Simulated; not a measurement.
**Ionising plutonium step by step, Pu²⁴⁺ to Pu⁴⁷⁺**

One table from this session's results is given with a row withheld; the runs are named, their logs left out.

Program: a radial shooting solver on a logarithmic mesh, Libxc functionals. Level of theory: scalar-relativistic Kohn-Sham, r2SCAN, spin-polarised, spherical densities, finite nucleus; open shells are filled with parallel spins first. These are calculated values, not measurements, unless marked.

## The system

```
element             : plutonium (Z = 94)
charges             : 24 to 47
first configuration : [Xe] 4f14 5d2
last configuration  : [Kr] 4d10 4f1
```

The outer shells:

Pu²⁴⁺
```
[Xe] core
4f [↑↓][↑↓][↑↓][↑↓][↑↓][↑↓][↑↓]
5d [↑ ][↑ ][  ][  ][  ]
```

Pu⁴⁷⁺
```
[Kr] core
4d [↑↓][↑↓][↑↓][↑↓][↑↓]
4f [↑ ][  ][  ][  ][  ][  ][  ]
```

Set-up of the first run:

Settings of this run:

```text
Z 94
configuration [Xe] 4f14 5d2
relativity scalar-relativistic
functional r2scan,r2scan
spin polarised
nucleus finite rms 5.8948 fm
c 137.035999084
```

Steps of the session up to this table: Pu²⁴⁺, [Xe] 4f14 5d2.

One of the session's tables, all rows but one given; the rest of the session is left out.

From the orbitals of this run (lengths in bohr):

| level | <r> | outermost maximum (interpolated) | 90 % within | nodes |
| --- | --- | --- | --- | --- |
| 4f up | 0.3343 | 0.274 | 0.514 | 0 |
| 4f down | 0.3340 | 0.274 | 0.513 | 0 |
| 5s up | 0.6131 | 0.596 | 0.857 | 4 |
| 5s down | ? | ? | ? | ? |
| 5p up | 0.6709 | 0.653 | 0.940 | 3 |
| 5p down | 0.6694 | 0.652 | 0.938 | 3 |
| 5d up | 0.7321 | 0.710 | 1.04 | 2 |
| 5d down | 0.7301 | 0.708 | 1.03 | 2 |

Q: Estimate the row for 5s down from the others.

**Answer.** <r>: 0.6118; outermost maximum (interpolated): 0.595; 90 % within: 0.855; nodes: 4. In the column «<r>» it lies between 4f up (0.3343) and 5s up (0.6131).

Caveats from the session: Open shells are spherical and high-spin; term and fine-structure splittings are not resolved.

Cost: 24 timed runs behind this took 0.18 to 0.27 s of wall time each (median 0.2 s), on one thread (processor not recorded).
